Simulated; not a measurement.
**UBLYP/cc-pVTZ run of NCO (nco radical)**

Aim: the electronic atomisation energy of NCO (nco radical) at UBLYP/cc-pVTZ, from 4 runs. 

The results are computed with an electronic-structure code.

61 further runs of the same task are left out: 9 that didn't finish, 52 set aside as unsound or not needed.

### 1 The structure to begin with

The species is NCO (3 atoms), meant as a doublet with charge 0. SMILES: `[N]=C=O`. The coordinates come from a PBE0-D4/def2-TZVP relaxation.

Bond lengths: N1–C2 1.222 Å, C2–O3 1.171 Å. Angles: N1–C2–O3 180.0°.

### 2 A single-point energy at UBLYP/cc-pVTZ

File input.yaml:

```yaml
crystal:
  periodic: [false, false, false]
  atoms:
    - symbol: N
      position_ang: [0.968200, 0.423100, 0.579200]
    - symbol: C
      position_ang: [-0.013800, -0.006000, -0.008300]
    - symbol: O
      position_ang: [-0.954400, -0.417100, -0.571000]
basis:
  gaussian:
    orbitals: cc-pVTZ
magnetization:
  spin_polarized: true
  initial_magnetization: 1
hamiltonian:
  xc: {name: BLYP}
accuracy: high
output: {orbitals: {seedname: orbitals}}
```

Run with:

```console
$ dft run input.yaml --threads 1 --pin off --max-ram 3480MiB --events-out events.jsonl --progress --plain --runs-dir runs
```

Output:

```text
Warning: RAYON_NUM_THREADS=1 ignored (pool sized by the plan → 1); use --threads N
Functional definition: BLYP
  name "BLYP"
  parameter beta = 0.0042
  parameter a = 0.04918
  parameter b = 0.132
  parameter c = 0.2533
  parameter d = 0.349
  exchange = b88_x(beta = beta)
  correlation = lyp_c(a = a, b = b, c = c, d = d)
1344 factors; integrals over basis functions are off by at most 2.8e-9 eV
mean field evaluation 1: about -4569.2084 eV, gradient 3.2e1 eV
mean field evaluation 2: about -4563.4798 eV, gradient 4.9e1 eV
mean field evaluation 4: about -4572.5624 eV, gradient 9.3e0 eV
mean field evaluation 8: about -4572.8673 eV, gradient 2.1e-1 eV
mean field evaluation 16: about -4572.8675 eV, gradient 3.2e-5 eV
mean field evaluation 32: about -4572.8675 eV, gradient 2.7e-8 eV
mean field evaluation 64: about -4572.8675 eV, gradient 7.5e-3 eV
mean field evaluation 96: about -4572.8675 eV, gradient 1.1e-4 eV
mean field -4572.86752998 eV, -168.0497821259 hartree, gradient 8.7e-9 eV, S^2 0.755322; 5 other end points of the search recorded, 0 dependent functions left out
reference -4572.86756416 eV, -168.0497833818 hartree; 11, 10 occupied and 79, 80 virtual orbitals, 1344 factors
Total energy: -4572.86756416 eV, -168.0497833818 hartree
```

It took 91 s on 1 thread of Arm Neoverse V1, shared host; peak memory 0.19 GiB.

### 3 The C atom

File run.yaml:

```yaml
crystal:
  periodic: [false, false, false]
  atoms:
    - {symbol: C, position_ang: [0.000000, 0.000000, 0.000000]}
basis:
  gaussian:
    orbitals: cc-pVTZ
magnetization:
  spin_polarized: true
  initial_magnetization: 2
hamiltonian:
  xc: {name: BLYP}
accuracy: high
```

Run the same way, it converges to -37.84550 Eh (log not shown).

### 4 The N atom at the same level

File in.yaml:

```yaml
crystal:
  periodic: [false, false, false]
  atoms:
    - {symbol: "N", position_ang: [0.000000, 0.000000, 0.000000]}
basis:
  gaussian: {orbitals: cc-pVTZ}
magnetization: {spin_polarized: true, initial_magnetization: 3}
hamiltonian: {xc: {name: BLYP}}
accuracy: high
```

Run with:

```console
$ dft run in.yaml --threads 1 --pin off --max-ram 3480MiB --events-out events.jsonl --progress --plain --runs-dir runs
```

Output, cut to the lines that bear on the results:

```text
Warning: RAYON_NUM_THREADS=1 ignored (pool sized by the plan → 1); use --threads N
[... 9 set-up lines as earlier in the session ...]
299 factors; integrals over basis functions are off by at most 2.3e-9 eV
mean field evaluation 1: about -1485.0391 eV, gradient 9.2e0 eV
mean field evaluation 2: about -1485.0994 eV, gradient 8.3e0 eV
mean field evaluation 4: about -1485.3863 eV, gradient 5.4e-2 eV
mean field evaluation 8: about -1485.3862 eV, gradient 6.1e-5 eV
mean field -1485.38616033 eV, -54.5869345614 hartree, gradient 9.9e-8 eV, S^2 3.752414; 0 other end points of the search recorded, 0 dependent functions left out
reference -1485.38618215 eV, -54.5869353630 hartree; 5, 2 occupied and 25, 28 virtual orbitals, 299 factors
Total energy: -1485.38618215 eV, -54.5869353630 hartree
```

Run time: 0.4 s. Hardware: 1 thread of Arm Neoverse V1, shared host.

### 5 The O atom, same level

File input.yaml:

```yaml
crystal:
  periodic: [false, false, false]
  atoms:
    - {symbol: O, position_ang: [0.000000, 0.000000, 0.000000]}
basis:
  gaussian:
    orbitals: cc-pVTZ
magnetization:
  spin_polarized: true
  initial_magnetization: 2
hamiltonian:
  xc: {name: BLYP}
accuracy: high
```

Run the same way, it converges to -75.08028 Eh (log not shown).

### 6 Outcome

Level: UBLYP/cc-pVTZ.

```
                                    quantity          value
                      molecule: total energy  -168.04978 Eh
molecule: HOMO energy (highest over α and β)       -7.45 eV
 molecule: LUMO energy (lowest over α and β)       -7.04 eV
                              molecule: ⟨S²⟩          0.755
                        C atom: total energy   -37.84550 Eh
                                C atom: ⟨S²⟩          2.003
                        N atom: total energy   -54.58694 Eh
                                N atom: ⟨S²⟩          3.752
                        O atom: total energy   -75.08028 Eh
                                O atom: ⟨S²⟩          2.002
               electronic atomisation energy      14.614 eV
```

**Reading.** Taking the molecule apart into free atoms costs 14.61 eV (1410 kJ/mol), before zero-point energy and without spin-orbit coupling.
